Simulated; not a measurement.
# HfH3: the cost of one run

Program: an electronic-structure code. Level of theory: DFT PBE, scalar-relativistic, plane waves, PAW, unless a step names another level. These are calculated values, not measurements.

1 further run of the same task is left out (it didn't finish). Runs told in other sessions of the task aren't counted.

## (1) The system as given

It takes space group Cmcm (No. 63, orthorhombic). Conventional cell: a = 3.396 Å, b = 11.453 Å, c = 3.360 Å, α = 90.00°, β = 90.00°, γ = 90.00°. Hf (site symmetry m2m) has 9 H at 1.89 to 2.15 Å in its first shell of neighbours. Around H (site symmetry m2m) lie 4 H at 1.97 to 2.13 Å and 3 Hf at 2.00 to 2.12 Å. Around H (site symmetry m2m) lie 4 Hf at 2.06 to 2.15 Å. H (site symmetry m2m) has 2 Hf at 1.89 Å in its first shell of neighbours.

As a file:

```xyz
8
Lattice="1.6979 -5.7264 0.0000 1.6979 5.7264 0.0000 0.0000 0.0000 3.3605" Properties=species:S:1:pos:R:3 pbc="T T T"
Hf    1.6979   -1.6026    0.8401
Hf    1.6979    1.6026    2.5204
H     1.6979    0.5131    0.8401
H     1.6979   -2.8026    2.5204
H     1.6979   -0.5131    2.5204
H     1.6979    2.8026    0.8401
H     1.6979    4.9565    0.8401
H     1.6979   -4.9565    2.5204
```

It is the end of an earlier relaxation with the same method, from a generated guess; it needn't be the stable form of this composition. At a tolerance of 0.05 Å it has space group Cmcm (No. 63); it has 8.17 Å³/atom, an uncorrected energy of -0.31 eV/atom over the elements.

## (2) Bands, states and charges

File input.yaml:

```yaml
crystal:
  lattice:
    - [1.6978579, -5.7263916, 0.0]
    - [1.6978579, 5.7263916, 0.0]
    - [0.0, 0.0, 3.3604758]
  atoms:
    - { symbol: Hf, position: [0.639934, 0.360066, 0.25] }
    - { symbol: Hf, position: [0.360066, 0.639934, 0.75] }
    - { symbol: H, position: [0.455203, 0.544797, 0.25] }
    - { symbol: H, position: [0.744705, 0.255295, 0.75] }
    - { symbol: H, position: [0.544797, 0.455203, 0.75] }
    - { symbol: H, position: [0.255295, 0.744705, 0.25] }
    - { symbol: H, position: [0.067223, 0.932777, 0.25] }
    - { symbol: H, position: [0.932777, 0.067223, 0.75] }
basis:
  ecutwfc: 420
kpoints:
  mp_grid: { grid: [12, 12, 12] }
  band_path:
    path:
      - [[0.0, 0.0, 0.0], [-0.5, 0.5, 0.0], [-0.27197762, 0.72802238, 0.0]]
      - [[0.27197762, 0.27197762, 0.0], [0.0, 0.0, 0.0], [0.0, 0.0, 0.5], [0.27197762, 0.27197762, 0.5]]
      - [[-0.27197762, 0.72802238, 0.5], [-0.5, 0.5, 0.5], [-0.5, 0.5, 0.0]]
      - [[0.0, 0.0, 0.0], [0.0, 0.5, 0.0], [0.0, 0.5, 0.5], [0.0, 0.0, 0.5], [-0.5, 0.5, 0.5]]
    npoints: 14
hamiltonian:
  xc: pbe
scf:
  occupations: { method: gaussian, width: 0.1 }
  n_extra_bands: 20
output:
  forces: true
  stress: true
  eigenvalues: true
  populations: true
  dos: { projected: true, de: 0.02, nscf_kmesh: { grid: [15, 15, 15] } }
  bader: true
  write_density: true
  write_potential: true
  elf: true
  volumetric_format: npy
```

Started as:

```sh
$ dft run input.yaml --threads 4 --pin off --max-ram 8192MiB --backend cpu --events-out ev --progress --plain --runs-dir out
```

What time and memory should one allow on 4 threads of Arm Neoverse V1, shared host?

About 46 s, with a peak of 1.2 GiB.
